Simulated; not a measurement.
# (110) slab of rocksalt CaO, 11.8 Å thick as cut, bare faces

Aim: relax the faces, then place the frontier levels against the vacuum by PBEsol and HSE06.

All numbers are computed with an electronic-structure code (PAW, plane waves).

## 1. The system as built

16 atoms (8 O, 8 Ca); a = 3.371 Å, b = 4.768 Å, c = 24.799 Å, α = 90.00°, β = 90.00°, γ = 90.00°. All atoms were shaken off their sites by about 0.02 Å along each axis.

The runs, in order: (2) PBEsol relaxation at a 6×4×1 mesh, on 7 threads; (3) HSE06 single point at a 4×3×1 mesh, on 7 threads.

As a file:

```cif
data_structure
_symmetry_space_group_name_H-M 'P 1'
_symmetry_Int_Tables_number 1
_cell_length_a 3.3712
_cell_length_b 4.7676
_cell_length_c 24.7992
_cell_angle_alpha 90.000
_cell_angle_beta 90.000
_cell_angle_gamma 90.000
_cell_volume 398.59
loop_
_atom_site_label
_atom_site_type_symbol
_atom_site_fract_x
_atom_site_fract_y
_atom_site_fract_z
_atom_site_occupancy
O1 O 0.49260 0.99221 0.74008 1
O2 O 0.49812 0.99821 0.46438 1
O3 O 0.50088 0.00214 0.60044 1
O4 O 0.48961 0.00298 0.33017 1
O5 O 0.99868 0.49799 0.53332 1
O6 O 0.98778 0.48515 0.26257 1
O7 O 0.99576 0.49461 0.66969 1
O8 O 0.99802 0.49832 0.39730 1
Ca1 Ca 0.99894 0.00140 0.53385 1
Ca2 Ca 0.99965 0.00299 0.26096 1
Ca3 Ca 0.00101 0.99989 0.67033 1
Ca4 Ca 0.99350 0.00279 0.39708 1
Ca5 Ca 0.48978 0.49584 0.73964 1
Ca6 Ca 0.50871 0.49883 0.46600 1
Ca7 Ca 0.50445 0.50018 0.60297 1
Ca8 Ca 0.49999 0.49401 0.32803 1
```

## 2. PBEsol relaxation in the fixed cell

in.yaml

```yaml
crystal:
  lattice:
    - [2.383800, -2.383800, 0.000000]
    - [0.000000, 0.000000, 4.767600]
    - [-17.535688, -17.535688, 0.000000]
  atoms:
    - { symbol: O, position: [0.492600, 0.992215, 0.740075] }
    - { symbol: O, position: [0.498122, 0.998211, 0.464376] }
    - { symbol: O, position: [0.500881, 0.002143, 0.600442] }
    - { symbol: O, position: [0.489612, 0.002982, 0.330168] }
    - { symbol: O, position: [0.998684, 0.497987, 0.533323] }
    - { symbol: O, position: [0.987778, 0.485149, 0.262572] }
    - { symbol: O, position: [0.995762, 0.494606, 0.669689] }
    - { symbol: O, position: [0.998024, 0.498317, 0.397304] }
    - { symbol: Ca, position: [0.998941, 0.001403, 0.533851] }
    - { symbol: Ca, position: [0.999653, 0.002987, 0.260964] }
    - { symbol: Ca, position: [0.001007, 0.999894, 0.670327] }
    - { symbol: Ca, position: [0.993498, 0.002793, 0.397075] }
    - { symbol: Ca, position: [0.489780, 0.495842, 0.739644] }
    - { symbol: Ca, position: [0.508714, 0.498835, 0.465997] }
    - { symbol: Ca, position: [0.504445, 0.500185, 0.602967] }
    - { symbol: Ca, position: [0.499988, 0.494013, 0.328034] }
kpoints:
  mp_grid: { grid: [6, 4, 1] }
hamiltonian:
  xc: pbesol
scf:
  occupations: { method: fermi_dirac, width: 0.01 }
relax:
  f_tol: 0.03
  max_steps: 80
  escape_saddle: false
  adjacent_minimum: "off"
output:
  forces: true
  eigenvalues: true
  populations: true
```

The log of this run was not kept. Its report gave:

| item | value |
| --- | --- |
| plane waves | 7807 |
| k points | 14 |
| bands | 80 |
| electrons | 128 |
| SCF iterations of the last step | 3 |
| free energy (eV) | -18861.6349 |
| E at zero smearing (eV) | -18861.6349 |
| Fermi energy (eV) | 4.054 |
| largest force (eV/Å) | 0.018 on atom 15 |

It took 35 s on 7 threads, shared host; peak memory 1.5 GiB.

Recorded steps of the relaxation:

| accepted step | energy change (eV) | largest force component (eV/Å) | SCF cycles |
| --- | --- | --- | --- |
| 1 | 0.000 | 0.923 | 6 |
| 2 | -0.382 | 0.426 | 7 |
| 3 | -0.453 | 0.242 | 7 |
| 4 | -0.470 | 0.088 | 6 |
| 5 | -0.473 | 0.013 | 6 |
| 6 | -0.473 | 0.013 | 3 |

Largest shifts, less the median shift:

| atom | shift (Å) | dx | dy | dz |
| --- | --- | --- | --- | --- |
| O1 | 0.221 | 0.171 | 0.136 | 0.030 |
| Ca13 | 0.172 | 0.143 | 0.095 | 0.014 |
| O6 | 0.142 | -0.057 | -0.113 | 0.063 |
| Ca10 | 0.123 | -0.086 | -0.086 | -0.021 |
| O4 | 0.112 | 0.098 | 0.051 | -0.021 |
| O7 | 0.081 | -0.045 | -0.064 | 0.019 |
| Ca15 | 0.065 | 0.033 | 0.055 | -0.007 |
| O8 | 0.050 | -0.031 | -0.039 | 0.001 |

Bond lengths by pair after relaxation (within a distance cut, which drops stretched bonds):

| pair | count | mean (Å) | spread (Å) | least | most |
| --- | --- | --- | --- | --- | --- |
| Ca–O | 44 | 2.369 | 0.069 | 2.241 | 2.462 |

Top filled level 2.867 eV, lowest empty level 5.239 eV: 2.37 eV apart at a 6×4×1 mesh.

The top filled level lies 3.67 eV and the lowest empty level 1.30 eV below the vacuum level.

## 3. Single point with HSE06

in.yaml

```yaml
crystal:
  lattice:
    - [2.383800, -2.383800, 0.000000]
    - [0.000000, 0.000000, 4.767600]
    - [-17.535688, -17.535688, 0.000000]
  atoms:
    - { symbol: O, position: [0.497488, 0.997965, 0.731746] }
    - { symbol: O, position: [0.497334, 0.997933, 0.464501] }
    - { symbol: O, position: [0.497421, 0.998022, 0.599866] }
    - { symbol: O, position: [0.497164, 0.997901, 0.326368] }
    - { symbol: O, position: [0.997409, 0.497987, 0.535097] }
    - { symbol: O, position: [0.997180, 0.497754, 0.267862] }
    - { symbol: O, position: [0.997507, 0.498043, 0.673231] }
    - { symbol: O, position: [0.997295, 0.497978, 0.399732] }
    - { symbol: Ca, position: [0.997392, 0.997996, 0.534260] }
    - { symbol: Ca, position: [0.997140, 0.997988, 0.266296] }
    - { symbol: Ca, position: [0.997491, 0.998061, 0.672215] }
    - { symbol: Ca, position: [0.997255, 0.997935, 0.398730] }
    - { symbol: Ca, position: [0.497514, 0.498080, 0.733304] }
    - { symbol: Ca, position: [0.497308, 0.497961, 0.465340] }
    - { symbol: Ca, position: [0.497424, 0.498026, 0.600869] }
    - { symbol: Ca, position: [0.497167, 0.497932, 0.327389] }
kpoints:
  mp_grid: { grid: [4, 3, 1] }
hamiltonian:
  xc: hse06
scf:
  occupations: { method: fermi_dirac, width: 0.01 }
output:
  forces: true
  eigenvalues: true
  populations: true
  eigenstates: { kpoints: [[0, 0, 0]], e_range: [-4.0, 4.0], localisation: true }
```

Only the run's report was kept, not its log:

| item | value |
| --- | --- |
| plane waves | 7807 |
| k points | 7 |
| bands | 80 |
| electrons | 128 |
| SCF iterations | 18 |
| outer exchange loops | 2 |
| free energy (eV) | -19103.1518 |
| E at zero smearing (eV) | -19103.1518 |
| Fermi energy (eV) | 3.703 |
| largest force (eV/Å) | 0.171 on atom 6 |

Wall time 1.8 min (7 threads, shared host); peak memory 4.9 GiB.

Spacing of the frontier levels at a 4×3×1 mesh: 3.32 eV (2.045 to 5.360 eV).

The largest force by HSE06 is 0.17 eV/Å, on O6: the geometry is not this level's minimum.

Planar mean of the electrostatic potential energy along c, from the vacuum level:

```
z (Å)  v (eV)
 0.00    0.00
 0.41    0.00
 0.83    0.00
 1.24    0.00
 1.65    0.00
 2.07    0.00
 2.48    0.00
 2.89    0.00
 3.31    0.00
 3.72   -0.01
 4.13   -0.03
 4.55   -0.08
 4.96   -0.22
 5.37   -0.64
 5.79   -2.17
 6.34   -9.63
 6.75  -11.44
 7.16   -6.78
 7.58   -6.92
 7.99  -11.55
 8.40   -9.73
 8.82   -4.15
 9.23   -4.55
 9.64  -10.28
10.06  -11.25
10.47   -5.93
10.88   -5.01
11.30  -10.53
11.71  -11.05
12.12   -5.54
12.54   -4.25
12.95   -9.65
13.36  -11.58
13.78   -6.66
14.19   -4.57
14.60   -9.94
15.02  -11.45
15.43   -6.21
15.84   -3.55
16.26   -7.94
16.67  -11.86
17.08   -8.59
17.50   -5.53
17.91  -10.37
18.32  -11.04
18.87   -3.25
19.29   -0.90
19.70   -0.30
20.11   -0.11
20.53   -0.04
20.94   -0.02
21.35    0.00
21.77    0.00
22.18    0.00
22.59    0.00
23.01    0.00
23.42    0.00
23.83    0.00
24.25    0.00
24.66    0.00
```

The top filled level lies 4.41 eV and the lowest empty level 1.09 eV below the vacuum level.

## 4. Outcome

| level | time | k points | top filled to lowest empty (eV) | top filled below vacuum (eV) |
| --- | --- | --- | --- | --- |
| PBEsol, relaxation | 35 s (7 CPU threads) | 6×4×1 | 2.37 | 3.67 |
| HSE06 | 1.8 min (7 CPU threads) | 4×3×1 | 3.32 | 4.41 |

| quantity | value |
| --- | --- |
| relaxation | 6 recorded steps, 0.47 eV gained |
| largest shift | 0.22 Å (O1) |
| mean bonds | Ca–O 2.369 Å |

**In words.** The relaxation lowers the energy by 0.47 eV; the largest shift is 0.22 Å (O1). The relaxation ran on other k points, so part of any difference from the later rows can come from the mesh.
